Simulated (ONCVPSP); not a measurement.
# Ge: generating and testing an ONCV potential

Aim: build the potential from the settings below, then test how well it stands in for the atom: other configurations, scattering, ghost states and the plane-wave cutoff that it needs.

The numbers are computed with ONCVPSP 4.0.1 (PBE, scalar-relativistic, spin-unpolarised reference atom).

### 1 The design

Typed settings, in words:

* element: germanium (Ge, Z = 32)
* type: optimised norm-conserving Vanderbilt (ONCV)
* frozen core: [Ar]
* valence charge: 14
* reference configuration: 3d10 4s2 4p2
* partial waves: 4s: rc 1.50 bohr, ncon 4, nbas 8, qcut 4.3 1/bohr, 2 projectors, debl 2.5 Ha; 4p: rc 1.60 bohr, ncon 4, nbas 8, qcut 6.1 1/bohr, 3 projectors, debl 0.6 Ha; 3d: rc 0.90 bohr, ncon 3, nbas 7, qcut 18.7 1/bohr, 2 projectors, debl 3.6 Ha
* local potential: polynomial inside 0.80 bohr (lpopt 3, dvloc0 4 Ha)
* core correction: not asked for

The outer shells as boxes (Hund's rule for the drawing; the calculation is spin-unpolarised):

```
[Ar] core
3d [↑↓][↑↓][↑↓][↑↓][↑↓]
4s [↑↓]
4p [↑ ][↑ ][  ]
```

### 2 The generation run

Ge.dat reads:

```
# ATOM AND REFERENCE CONFIGURATION
# atsym  z   nc   nv     iexc    psfile
  Ge 32.00    5    3        4      upf
#
#   n    l    f
    1    0    2.00
    2    0    2.00
    2    1    6.00
    3    0    2.00
    3    1    6.00
    3    2   10.00
    4    0    2.00
    4    1    2.00
#
# PSEUDOPOTENTIAL AND OPTIMIZATION
# lmax
    2
#
#   l,   rc,      ep,       ncon, nbas, qcut
    0    1.50    0.00    4    8    4.30
    1    1.60    0.00    4    8    6.10
    2    0.90    0.00    3    7   18.70
#
# LOCAL POTENTIAL
# lloc, lpopt,  rc(5),   dvloc0
    4    3    0.80    4.00
#
# VANDERBILT-KLEINMAN-BYLANDER PROJECTORs
# l, nproj, debl
    0    2    2.50
    1    3    0.60
    2    2    3.60
#
# MODEL CORE CHARGE
# icmod, fcfact, rcfact
    0    0.00    0.00
#
# LOG DERIVATIVE ANALYSIS
# epsh1, epsh2, depsh
   -3.00    5.00    0.02
#
# OUTPUT GRID
# rlmax, drl
    6.00    0.01
#
# TEST CONFIGURATIONS
# ncnf
    4
# nvcnf
#   n    l    f
    3
    3    2   10.00
    4    0    2.00
    4    1    1.00
#
    3
    3    2   10.00
    4    0    2.00
    4    1    0.00
#
    3
    3    2   10.00
    4    0    1.00
    4    1    0.00
#
    3
    3    2    9.00
    4    0    2.00
    4    1    3.00
#
```

On the command line:

```bash
$ oncvpsp.x < Ge.dat > Ge.out
```

What the program wrote to Ge.out (without the consistency checks and plot data):

```text
ONCVPSP  (Optimized Norm-Conservinng Vanderbilt PSeudopotential)
scalar-relativistic version 4.0.1

#   n    l    f        energy (Ha)
    1    0    2.00    -4.0281571E+02
    2    0    2.00    -5.0412488E+01
    2    1    6.00    -4.4051811E+01
    3    0    2.00    -6.1919266E+00
    3    1    6.00    -4.2489733E+00
    3    2   10.00    -1.0771536E+00
    4    0    2.00    -4.3112376E-01
    4    1    2.00    -1.4315416E-01

Reference configufation results
  iterations    25
  all-electron total energy (Ha)   -2.09883316D+03

Begin loop to  construct optimized pseudo wave functions
and semi-local pseudopoentials for all angular momenta

   Wellstate for l =  0  n =  6
     eigenvalue =   2.0689
     asymptotic potential =   2.5689
     half-point radius =  3.7735

Calculating optimized projector #   1

 for l=   0

    Fraction of norm inside rc  0.221562
    Optimizing pswf for qcut=   4.29 a_B^-1,  ecut=   9.22 Ha
    Residual kinetic energy error=  5.08D-04 Ha

    Energy error per electron        Cutoff
         Ha          eV             Ha
         0.01000     0.27211        5.88
         0.00100     0.02721        8.55
         0.00010     0.00272       17.49
         0.00001     0.00027       65.58

Calculating optimized projector #   2

 for l=   0

    Fraction of norm inside rc  0.092312
    Optimizing pswf for qcut=   4.29 a_B^-1,  ecut=   9.22 Ha
    Residual kinetic energy error=  5.48D-03 Ha

    Energy error per electron        Cutoff
         Ha          eV             Ha
         0.01000     0.27211        7.73
         0.00100     0.02721       62.91
         0.00010     0.00272      103.45
         0.00001     0.00027      129.58

   Wellstate for l =  1  n =  5
     eigenvalue =   0.4568
     asymptotic potential =   0.9568
     half-point radius =  5.5868

   Wellstate for l =  1  n =  6
     eigenvalue =   1.0568
     asymptotic potential =   1.5568
     half-point radius =  5.8874

Calculating optimized projector #   1

 for l=   1

    Fraction of norm inside rc  0.115981
    Optimizing pswf for qcut=   6.11 a_B^-1,  ecut=  18.66 Ha
    Residual kinetic energy error=  6.39D-05 Ha

    Energy error per electron        Cutoff
         Ha          eV             Ha
         0.01000     0.27211        1.86
         0.00100     0.02721        6.33
         0.00010     0.00272       16.32
         0.00001     0.00027       72.72

Calculating optimized projector #   2

 for l=   1

    Fraction of norm inside rc  0.094627
    Optimizing pswf for qcut=   6.11 a_B^-1,  ecut=  18.66 Ha
    Residual kinetic energy error=  3.39D-04 Ha

    Energy error per electron        Cutoff
         Ha          eV             Ha
         0.01000     0.27211        4.88
         0.00100     0.02721       13.70
         0.00010     0.00272       43.06
         0.00001     0.00027      103.55

Calculating optimized projector #   3

 for l=   1

    Fraction of norm inside rc  0.080951
    Optimizing pswf for qcut=   6.11 a_B^-1,  ecut=  18.66 Ha
    Residual kinetic energy error=  1.19D-03 Ha

    Energy error per electron        Cutoff
         Ha          eV             Ha
         0.01000     0.27211       10.51
         0.00100     0.02721       19.26
         0.00010     0.00272       80.42
         0.00001     0.00027      136.07

   Wellstate for l =  2  n =  5
     eigenvalue =   2.5228
     asymptotic potential =   3.0228
     half-point radius =  2.8851

Calculating optimized projector #   1

 for l=   2

    Fraction of norm inside rc  0.736439
    Optimizing pswf for qcut=  18.68 a_B^-1,  ecut= 174.55 Ha
    Residual kinetic energy error=  4.57D-07 Ha

    Energy error per electron        Cutoff
         Ha          eV             Ha
         0.01000     0.27211      109.77
         0.00100     0.02721      129.83
         0.00010     0.00272      145.21
         0.00001     0.00027      158.30

Calculating optimized projector #   2

 for l=   2

    Fraction of norm inside rc  0.044238
    Optimizing pswf for qcut=  18.68 a_B^-1,  ecut= 174.55 Ha
    Residual kinetic energy error=  2.24D-07 Ha

    Energy error per electron        Cutoff
         Ha          eV             Ha
         0.01000     0.27211       95.20
         0.00100     0.02721      120.21
         0.00010     0.00272      139.62
         0.00001     0.00027      154.86

Construct Vanderbilt / Kleinmman-Bylander projectors

B matrix Hermiticity error, ll=   0
   1   2   -1.4106E-04

  Orthonormal projector coefficients  1.3139E+01  2.5713E+00

B matrix Hermiticity error, ll=   1
   1   2    1.7835E-05
   1   3   -3.5445E-05
   2   3    1.7063E-05

  Orthonormal projector coefficients -8.6673E+01 -9.1754E+00  3.2895E+00

B matrix Hermiticity error, ll=   2
   1   2   -5.2071E-04

  Orthonormal projector coefficients -2.7763E+01 -6.9271E+00

Pseudoatom total energy  -92.070389

Diagnostic tests using Vanderbilt-Kleinman-Bylander pseudopotentials
  1 or more projectors used as specified by nproj input data

   l    rcore       rmatch      e in        delta e   norm test  slope test

   0   1.5022667   1.5478788  -0.4311238  -0.0000012   1.0000127   1.0000023
   0   1.5022667   1.5478788   2.0688762   0.0000139   1.0001413   1.0001413

   1   1.6044450   1.6531594  -0.1431542   0.0000024   1.0000256   1.0000218
   1   1.6044450   1.6531594   0.4568458   0.0000089   1.0001402   1.0001402
run_diag: lschvkbbe ERROR   3   2   1  60  1.05684583E+00  9.01161248E-01
   1   1.6044450   1.6531594   1.0568458  -0.1556846   0.0424735   0.0585099

   2   0.9034803   0.9309119  -1.0771536  -0.0000361   1.0002117   1.0002317
   2   0.9034803   0.9309119   2.5228464   0.0000168   1.0005108   1.0005108

 Testing for bound ghosts
   n   l    E NL Schr. Eq   E Basis Diag.   E Cutoff

   1   0       -0.431125       -0.413070    115.16

       1                       -4.445876    152.39  WARNING - GHOST(-)
   2   1       -0.143152       -0.095190    152.39

   3   2       -1.077190       -1.070823    316.33

 Testing for highly-localized positive-energy ghosts
       l    <radius>/rc     E Basis Diag.   E Cutoff

       0        0.450211        0.694665    115.16  WARNING - GHOST(+)

Test configuration 0

   n   l     f        eae           eps        diff
   1   0  2.0000 -402.81570560
   2   0  2.0000  -50.41248757
   2   1  6.0000  -44.05181077
   3   0  2.0000   -6.19192659
   3   1  6.0000   -4.24897334
   3   2 10.0000   -1.07715362   -1.07718973   -3.61D-05
   4   0  2.0000   -0.43112376   -0.43112491   -1.16D-06
   4   1  2.0000   -0.14315416   -0.14315179    2.38D-06

    Total energies and differences
      AE_ref= -2.09883316D+03  AE_tst= -2.09883316D+03  dif=  0.00D+00
      PS_ref= -9.20703889D+01  PS_tst= -9.20703889D+01  dif=  1.28D-13
      PSP excitation error= -1.28D-13

Test configuration 1

   n   l     f        eae           eps        diff
   1   0  2.0000 -403.15060002
   2   0  2.0000  -50.74465659
   2   1  6.0000  -44.38432619
   3   0  2.0000   -6.52362329
   3   1  6.0000   -4.58069972
   3   2 10.0000   -1.40818962   -1.40682162    1.37D-03
   4   0  2.0000   -0.72980429   -0.72977803    2.63D-05
   4   1  1.0000   -0.41315242   -0.41313361    1.88D-05

    Total energies and differences
      AE_ref= -2.09883316D+03  AE_tst= -2.09855959D+03  dif=  2.74D-01
      PS_ref= -9.20703889D+01  PS_tst= -9.17967882D+01  dif=  2.74D-01
      PSP excitation error= -3.05D-05

Test configuration 2

   n   l     f        eae           eps        diff
   1   0  2.0000 -403.55957955
   2   0  2.0000  -51.14734444
   2   1  6.0000  -44.78776752
   3   0  2.0000   -6.92516083
   3   1  6.0000   -4.98220147
   3   2 10.0000   -1.80786425   -1.80316188    4.70D-03
   4   0  2.0000   -1.07491036   -1.07451367    3.97D-04

    Total energies and differences
      AE_ref= -2.09883316D+03  AE_tst= -2.09799220D+03  dif=  8.41D-01
      PS_ref= -9.20703889D+01  PS_tst= -9.12294480D+01  dif=  8.41D-01
      PSP excitation error=  1.24D-05

Test configuration 3

   n   l     f        eae           eps        diff
   1   0  2.0000 -404.08879965
   2   0  2.0000  -51.66384468
   2   1  6.0000  -45.30535013
   3   0  2.0000   -7.44173834
   3   1  6.0000   -5.49827965
   3   2 10.0000   -2.31871468   -2.30764637    1.11D-02
   4   0  1.0000   -1.48670540   -1.48399222    2.71D-03

    Total energies and differences
      AE_ref= -2.09883316D+03  AE_tst= -2.09671363D+03  dif=  2.12D+00
      PS_ref= -9.20703889D+01  PS_tst= -8.99520390D+01  dif=  2.12D+00
      PSP excitation error=  1.17D-03

Test configuration 4

   n   l     f        eae           eps        diff
   1   0  2.0000 -403.24362469
   2   0  2.0000  -50.88391495
   2   1  6.0000  -44.51947312
   3   0  2.0000   -6.58340499
   3   1  6.0000   -4.63180345
   3   2  9.0000   -1.43759849   -1.47172340   -3.41D-02
   4   0  2.0000   -0.51575185   -0.51533517    4.17D-04
   4   1  3.0000   -0.18987183   -0.18893438    9.37D-04

    Total energies and differences
      AE_ref= -2.09883316D+03  AE_tst= -2.09774441D+03  dif=  1.09D+00
      PS_ref= -9.20703889D+01  PS_tst= -9.09654720D+01  dif=  1.10D+00
      PSP excitation error= -1.62D-02
```

Wall time 3.6 s (1 thread, shared host).

All-electron and pseudo partial waves u(r) = r·R(r), from the program's wave files:

```
r (bohr)    4s AE   4s PS
   0.080   0.0865  0.0055
   0.160   0.2030  0.0130
   0.240   0.0269  0.0243
   0.320  -0.1861  0.0407
   0.400  -0.3161  0.0632
   0.480  -0.3459  0.0927
   0.560  -0.2976  0.1294
   0.640  -0.2000  0.1734
   0.720  -0.0776  0.2238
   0.800   0.0524  0.2795
   0.880   0.1790  0.3387
   0.960   0.2959  0.3996
   1.040   0.3994  0.4606
   1.120   0.4885  0.5201
   1.200   0.5628  0.5763
   1.280   0.6232  0.6274
   1.360   0.6705  0.6713
   1.440   0.7063  0.7063
   1.520   0.7316  0.7316
   1.600   0.7479  0.7479
   1.680   0.7564  0.7564
   1.760   0.7582  0.7581
   1.840   0.7541  0.7541
   1.920   0.7453  0.7453
   2.000   0.7324  0.7324
   2.080   0.7163  0.7163
```

### 3 Transferability, from the output's test configurations

The tests as a table, with energies relative to 3d10 4s2 4p2.

```csv
valence configuration,charge,ΔE all-electron (eV),error AE − PS (meV)
3d10 4s2 4p1,+1,7.444,-0.8
3d10 4s2 4p0,+2,22.884,+0.3
3d10 4s1 4p0,+3,57.675,+32
3d9 4s2 4p3,0,29.625,-441
```

### 4 Scattering by logarithmic derivatives

Taken from the files of the generation run. The phase is arctan(r·R′/R) of the radial function R, unwrapped, with energies in Ha. A pole is an energy at which the radial function vanishes at the test radius. The pseudo phase is shifted by a multiple of π to meet the all-electron one at the reference energy. Levels narrower than the energy grid can be missing from the poles. The last column is the largest difference on the grid between −0.5 and +0.5 Ha.

| channel | radius (bohr) | reference (Ha) | poles AE | poles PS | window around the reference with phases within 0.05 rad (Ha) | largest difference near zero (rad) |
| --- | --- | --- | --- | --- | --- | --- |
| s | 1.52 | -0.43 | 3.87 | 0.68, 3.88 | below 0.7 | 0.003 |
| p | 1.62 | -0.14 | 3.85 | 3.84 | the whole range | 0.000 |
| d | 0.91 | -1.08 | 1.17 | 1.17 | the whole range | 0.000 |

Phases (rad) along the scan:

```
E (Ha)    s AE    s PS    p AE    p PS
 -2.98   1.110   1.098   1.237   1.236
 -2.54   1.030   1.020   1.185   1.185
 -2.10   0.914   0.905   1.119   1.119
 -1.66   0.731   0.724   1.026   1.026
 -1.22   0.430   0.425   0.881   0.881
 -0.78  -0.031  -0.032   0.636   0.636
 -0.34  -0.530  -0.530   0.206   0.206
  0.10  -0.889  -0.890  -0.377  -0.377
  0.54  -1.107  -1.115  -0.835  -0.835
  0.98  -1.244  -4.383  -1.101  -1.101
  1.42  -1.335  -4.476  -1.255  -1.255
  1.86  -1.401  -4.543  -1.354  -1.354
  2.30  -1.451  -4.593  -1.424  -1.424
  2.74  -1.492  -4.633  -1.476  -1.476
  3.18  -1.526  -4.667  -1.518  -1.518
  3.62  -1.555  -4.696  -1.554  -1.554
  4.06  -1.583  -4.723  -1.586  -1.587
  4.50  -1.609  -4.749  -1.617  -1.619
  4.94  -1.635  -4.775  -1.649  -1.652
```

### 5 Convergence and ghost test

Read off the output, the cutoffs (Ha) at which the residual kinetic energy of the hardest occupied pseudo-wave falls to 1 and 0.1 mHa per electron: 130 Ha and 145 Ha.

The program's own ghost test: GHOST(-) flagged for p at -121.0 eV; GHOST(+) flagged for s at 18.9 eV.

Cutoff (Ha) at which the first wave of each channel reaches a given error (Ha per electron):

```
  error     s     p      d
1.0e-02   5.9   1.9  109.8
3.2e-03   7.2   2.8  120.5
1.0e-03   8.5   6.3  129.8
3.2e-04  10.0   8.5  138.3
1.0e-04  17.5  16.3  145.2
3.2e-05  33.4  42.4  152.5
1.0e-05  65.6  72.7  158.3
```

### 6 Outcome

| quantity | value |
| --- | --- |
| cutoffs for 1 and 0.1 mHa per electron, occupied waves | 130 Ha and 145 Ha |
| bound ghosts | p at -120.98 eV |
| GHOST(+) flags | s at 19 eV |
| largest test error (AE − PS) | -441 meV, for 3d9 4s2 4p3 |
| largest phase difference near zero energy, channels read | 0.003 rad |

It has a bound ghost (p), a state that the atom doesn't have, and that rules the file out. Close by lies the frozen 3p level (-115.6 eV). By total energies transferability is poor: the largest error is 441 meV on 29.6 eV, for 3d9 4s2 4p3. The potential is very hard: the looser tolerance needs 130 Ha. At the looser tolerance the 3d wave is the slowest; 4s needs 9 Ha. Near zero energy the phases of the channels with partial waves agree within 0.003 rad. The pseudo curves have a pole with no partner nearby in the atom's: s at 0.68 Ha. At positive energy that is a spurious or a displaced resonance. The program also flags highly localised states, GHOST(+) (s). All of this concerns the isolated atom, not yet a solid.
